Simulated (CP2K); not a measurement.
# C2H6BBrSi (SMILES C=CB([SiH3])Br) at GFN1-xTB, part 2 of 2

CP2K 2026.2. The steps go on from the part before.

## 3. The triplet

Contents of run.inp:

```
&GLOBAL
  PROJECT_NAME run
  RUN_TYPE ENERGY_FORCE
  PRINT_LEVEL MEDIUM
&END GLOBAL
&FORCE_EVAL
  METHOD QUICKSTEP
  &DFT
    MULTIPLICITY 3
    LSD T
    &QS
      METHOD XTB
      EPS_DEFAULT 1.0E-10
      &XTB
        GFN_TYPE 1
        CHECK_ATOMIC_CHARGES F
      &END XTB
    &END QS
    # cluster boundary conditions
    &POISSON
      PERIODIC NONE
      POISSON_SOLVER ANALYTIC
    &END POISSON
    # self-consistent field
    &SCF
      SCF_GUESS ATOMIC
      EPS_SCF 1.0E-06
      MAX_SCF 30
      &OT
        MINIMIZER DIIS
        PRECONDITIONER FULL_ALL
      &END OT
      &OUTER_SCF
        EPS_SCF 1.0E-06
        MAX_SCF 10
      &END OUTER_SCF
    &END SCF
    # extra output
    &PRINT
      &MOMENTS
        PERIODIC F
        REFERENCE COM
        MAX_MOMENT 1
      &END MOMENTS
      &MO_CUBES
        NLUMO 3
        NHOMO -1
        WRITE_CUBE F
      &END MO_CUBES
      &HIRSHFELD OFF
      &END HIRSHFELD
    &END PRINT
  &END DFT
  &SUBSYS
    &CELL
      ABC 21.5 20.2 20.1
      PERIODIC NONE
    &END CELL
    &COORD
      UNIT bohr
      C     -3.1675211     2.4604990    -1.6778500
      C     -1.8639503     0.9005490    -0.1827932
      B      0.9037804     0.0402701    -0.6070934
      Si     2.6121495    -2.2901591     1.7673664
      Br     2.6366404     1.2891334    -3.4689702
      H     -5.0985756     2.9909262    -1.2954828
      H     -2.3477013     3.2652011    -3.3650731
      H     -2.8407875     0.1769162     1.4726258
      H      2.6898929    -1.2305708     4.3345782
      H      5.2270958    -2.8972714     1.0704732
      H      1.2489956    -4.7054558     1.9522005
    &END COORD
    &TOPOLOGY
      &CENTER_COORDINATES
      &END CENTER_COORDINATES
    &END TOPOLOGY
  &END SUBSYS
  &PRINT
    &FORCES ON
    &END FORCES
  &END PRINT
&END FORCE_EVAL
```

Run with:

```sh
OMP_NUM_THREADS=1 cp2k.psmp -i run.inp -o run.out
```

The program printed:

```text
CP2K| version string:                                       CP2K version 2026.2
 CP2K| Input file name                                                   run.inp

 GLOBAL| Basis set file name                                           BASIS_SET
 GLOBAL| Potential file name                                           POTENTIAL
 GLOBAL| Coordinate file name                                      __STD_INPUT__
 GLOBAL| Method name                                                        CP2K
 GLOBAL| Project name                                                        run
 GLOBAL| Run type                                                   ENERGY_FORCE
 GLOBAL| FFT library                                                       FFTW3
 GLOBAL| Diagonalization library                                       ScaLAPACK
 GLOBAL| Global print level                                               MEDIUM
 GLOBAL| Total number of message passing processes                             1
 GLOBAL| Number of threads for this process                                    1
 GLOBAL| CPU model name                                                  UNKNOWN

 CELL| Volume [angstrom^3]:                                          8729.430000
 CELL| Vector a [angstrom]:      21.500     0.000     0.000   |a| =    21.500000
 CELL| Vector b [angstrom]:       0.000    20.200     0.000   |b| =    20.200000
 CELL| Vector c [angstrom]:       0.000     0.000    20.100   |c| =    20.100000
 CELL| Angle (b,c), alpha [degree]:                                    90.000000
 CELL| Angle (a,c), beta  [degree]:                                    90.000000
 CELL| Angle (a,b), gamma [degree]:                                    90.000000
 CELL| Numerically orthorhombic:                                             YES
 CELL| Periodicity                                                          NONE

 GENERATE|  Preliminary Number of Bonds generated:                             0
 GENERATE|  Achieved consistency in connectivity generation.

 xTB| Parameter file                                             xTB1_parameters
 xTB| Basis expansion STO-NG                                                   6
 xTB| Basis expansion STO-NG for Hydrogen                                      4
 xTB| Repulsive pair potential accuracy                               0.1000E-09
 xTB| Repulsive enhancement factor                                      0.000000
 xTB| Halogen interaction potential                                            T
 xTB| Halogen interaction potential cutoff radius                         20.000
 xTB| Nonbonded interactions                                                   F
 xTB| vdW potential type:                                              DFTD3(BJ)
 xTB| D3 Dispersion: Parameter                                         dftd3.dat
 xTB| Huckel constants ks kp kd                        1.850     2.250     2.000
 xTB| Huckel constants ksp k2sh                                  2.080     2.850
 xTB| Mataga-Nishimoto exponent                                            2.000
 xTB| Repulsion potential exponent                                         1.500
 xTB| Coordination number scaling kcn(s) kcn(p) kc     0.006    -0.003    -0.005
 xTB| Electronegativity scaling                                           -0.007
 xTB| Halogen potential scaling kxr kx2                          1.300     0.440
 xTB| SCC mixer:                                                       AUTO
 xTB| tblite accuracy:                                                 1.000E+00
 xTB| tblite SCC mixer damping:                                            0.400
 xTB| tblite SCC mixer iterations:                                           250
 xTB| tblite SCC mixer memory:                                               250
 xTB| tblite SCC mixer solver:                                         GVD
 xTB| tblite SCC mixer omega0:                                         1.000E-02
 xTB| tblite SCC mixer min weight:                                     1.000E+00
 xTB| tblite SCC mixer max weight:                                     1.000E+05
 xTB| tblite SCC mixer weight factor:                                  1.000E-02

 vdW POTENTIAL|                                                   Pair Potential
 vdW POTENTIAL|          DFT-D3 (Version 3.1)
 vdW POTENTIAL|          Potential Form: S. Grimme et al, JCP 132: 154104 (2010)
 vdW POTENTIAL|          BJ Damping: S. Grimme et al, JCC 32: 1456 (2011)
 vdW POTENTIAL|          Cutoff Radius [Bohr]:                             15.00
 vdW POTENTIAL|          s6 Scaling Factor:                               1.0000
 vdW POTENTIAL|          a1 Damping Factor:                               0.6300
 vdW POTENTIAL|          s8 Scaling Factor:                               2.4000
 vdW POTENTIAL|          a2 Damping Factor:                               5.0000
 vdW POTENTIAL|          Cutoff for CN calculation:                   0.1000E-05

 ATOMIC KIND INFORMATION

  1. Atomic kind: C                                     Number of atoms:       2

     Orbital Basis Set                                             Carbon_STO-6G

       Number of orbital shell sets:                                           2
       Number of orbital shells:                                               2
       Number of primitive Cartesian functions:                               12
       Number of Cartesian basis functions:                                    4
       Number of spherical basis functions:                                    4
       Norm type:                                                              2

[... 145 lines left out ...]
  Preconditioner : FULL_ALL            : diagonalization, state selective
  Precond_solver : DEFAULT
  stepsize       :    0.15000000                  energy_gap     :    0.08000000
  eps_taylor     :   0.10000E-15                  max_taylor     :             4
  ----------------------------------- OT ---------------------------------------

  Step     Update method      Time    Convergence         Total energy    Change
  ------------------------------------------------------------------------------
     1 OT DIIS     0.15E+00    0.0     0.02286455       -14.4748365516 -1.45E+01
     2 OT DIIS     0.15E+00    0.0     0.01731563       -14.4927834372 -1.79E-02
     3 OT DIIS     0.15E+00    0.0     0.00303145       -14.5053989246 -1.26E-02
[... 9 lines of this table left out ...]
    13 OT DIIS     0.15E+00    0.0     0.00000075       -14.5061041641 -6.03E-10

  *** SCF run converged in    13 steps ***

  Core Hamiltonian energy:                                    -14.68197040951755
  Repulsive potential energy:                                   0.17654224443454
  Electronic energy:                                            0.00304363863531
  DFTB3 3rd order energy:                                       0.00071647837043
  Dispersion energy:                                           -0.00443611604926
  Correction for halogen bonding:                               0.00000000000000

  Total energy:                                               -14.50610416412654

  outer SCF iter =    1 RMS gradient =   0.75E-06 energy =        -14.5061041641
  outer SCF loop converged in   1 iterations or   13 steps

 MULLIKEN POPULATION ANALYSIS

 # Atom  Element  Kind  Atomic population (alpha,beta)   Net charge  Spin moment
      1   C          1           2.192415     1.904749    -0.097164     0.287666
      2   C          1           2.111083     1.970935    -0.082018     0.140148
      3   B          2           1.797270     1.115761     0.086969     0.681509
[... 7 lines of this table left out ...]
     11   H          5           0.546972     0.515854    -0.062826     0.031118
 # Total charge and spin        15.000000    13.000000     0.000000

 TB_DIPOLE| Dipole type                                             non-periodic
 TB_DIPOLE| Ref. Point [Bohr]      21.81039291      20.32407122      16.86446864
 TB_DIPOLE| Moment [a.u.]           0.18121495      -0.19463836       0.17416097
 TB_DIPOLE| Moment [Debye]          0.46060242      -0.49472132       0.44267299
 TB_DIPOLE| Derivative [a.u.]       0.00000000       0.00000000       0.00000000

 -------------------------------------------------------------------------------
 ----                             MULTIGRID INFO                            ----
 -------------------------------------------------------------------------------
 total grid count     :          5852              cutoff [a.u.]            1.00

 PW_GRID| Information for grid number                                          2
 PW_GRID| Cutoff [a.u.]                                                      1.0
 PW_GRID| spherical cutoff:                                                   NO
 PW_GRID|   Bounds   1            -10       9                Points:          20
 PW_GRID|   Bounds   2             -9       8                Points:          18
 PW_GRID|   Bounds   3             -9       8                Points:          18
 PW_GRID| Volume element (a.u.^3)   9.091         Volume (a.u.^3)     58909.1144
 PW_GRID| Grid span                                                    FULLSPACE

 POISSON| Solver                                                        ANALYTIC
 POISSON| Periodicity                                                       NONE

  Eigenvalues of the occupied subspace spin            1
 ---------------------------------------------
      -0.72735195     -0.64034297     -0.62998950     -0.58476281
      -0.56061172     -0.52418501     -0.50201363     -0.47915178
      -0.47752390     -0.47050063     -0.46463845     -0.45525234
      -0.43887547     -0.40801158     -0.31340880
 Fermi Energy [eV] :   -8.528287

  Eigenvalues of the occupied subspace spin            2
 ---------------------------------------------
      -0.72735195     -0.64034297     -0.62998950     -0.58476281
      -0.56061172     -0.52418501     -0.50201363     -0.47915178
      -0.47752390     -0.47050063     -0.46463845     -0.45525234
      -0.43887547
 Fermi Energy [eV] :  -11.942409

 ENERGY| Total FORCE_EVAL ( QS ) energy [hartree]            -14.506104164293781

 FORCES| Atomic forces [hartree/bohr]
 FORCES|   Atom     x               y               z               |f|
 FORCES|      1 -2.37440909E-03  1.10202262E-02 -1.51190861E-02   1.88592144E-02
 FORCES|      2  1.51442878E-02 -2.02506324E-02  2.03889684E-02   3.24830356E-02
 FORCES|      3 -3.84000718E-02 -3.20630963E-03  2.80058190E-02   4.76358251E-02
[... 8 lines of this table left out ...]
 FORCES| Sum    -4.11996826E-17 -4.55364912E-17  9.54097912E-18
 FORCES| Total atomic force                                       6.21451218E-17

 MEMORY| Estimated peak process memory [MiB]                                 156

 -------------------------------------------------------------------------------
 ----                             MULTIGRID INFO                            ----
 -------------------------------------------------------------------------------
 total grid count     :         15318              cutoff [a.u.]            1.00

 -------------------------------------------------------------------------------
 -                                                                             -
 -                                T I M I N G                                  -
 -                                                                             -
 -------------------------------------------------------------------------------
 SUBROUTINE                       CALLS  ASD         SELF TIME        TOTAL TIME
                                MAXIMUM       AVERAGE  MAXIMUM  AVERAGE  MAXIMUM
 CP2K                                 1  1.0    0.005    0.005    0.234    0.234
 qs_forces                            1  2.0    0.000    0.000    0.174    0.174
 qs_energies                          1  3.0    0.000    0.000    0.172    0.172
 scf_env_do_scf                       1  4.0    0.000    0.000    0.159    0.159
 scf_env_do_scf_inner_loop           13  5.0    0.001    0.001    0.151    0.151
 qs_scf_new_mos                      13  6.0    0.000    0.000    0.141    0.141
 qs_scf_loop_do_ot                   13  7.0    0.000    0.000    0.141    0.141
 ot_scf_mini                         13  8.0    0.000    0.000    0.135    0.135
 dbcsr_multiply_generic             630 11.1    0.008    0.008    0.132    0.132
 ot_mini                             13  9.0    0.000    0.000    0.092    0.092
 qs_ot_get_derivative                26 10.0    0.000    0.000    0.072    0.072
 make_m2s                          1260 12.1    0.004    0.004    0.056    0.056
 qs_init_subsys                       1  2.0    0.002    0.002    0.054    0.054
 qs_ot_get_derivative_diag           22 11.0    0.000    0.000    0.047    0.047
 qs_dispersion_pairpot_init           1  3.0    0.047    0.047    0.047    0.047
 -------------------------------------------------------------------------------

 -------------------------------------------------------------------------------
```

Wall time 0.42 s (1 thread of Arm Neoverse V2, shared host).

## 4. Results

What follows sums up all 2 parts.

Level: GFN1-xTB.

| quantity | value |
| --- | --- |
| singlet: total energy | -14.59592 Eh |
| singlet: dipole moment (from atomic charges alone) | 1.25 D |
| singlet: HOMO energy | -11.21 eV |
| singlet: dispersion energy | -11.65 kJ/mol |
| singlet: largest force on an atom | 2.216 eV/Å |
| triplet: total energy | -14.50610 Eh |
| triplet: dipole moment (from atomic charges alone) | 0.81 D |
| triplet: HOMO energy (highest over α and β) | -8.53 eV |
| triplet: dispersion energy | -11.65 kJ/mol |
| triplet: largest force on an atom | 2.516 eV/Å |
| vertical energy of the triplet above the singlet | 2.444 eV |

In words: The method runs without spin polarisation, so open shells lack the exchange term that lowers high spin: such gaps come out too high and can have the wrong sign. The largest force (singlet) is 2.22 eV/Å: the shape isn't a stationary point for this species at this level. At this shape the triplet lies 2.44 eV (236 kJ/mol) above the singlet. The dipole (singlet) comes from point charges on the atoms alone, without atomic dipoles, so it is partial. The dipole (triplet) comes from point charges on the atoms alone, without atomic dipoles, so it is partial.
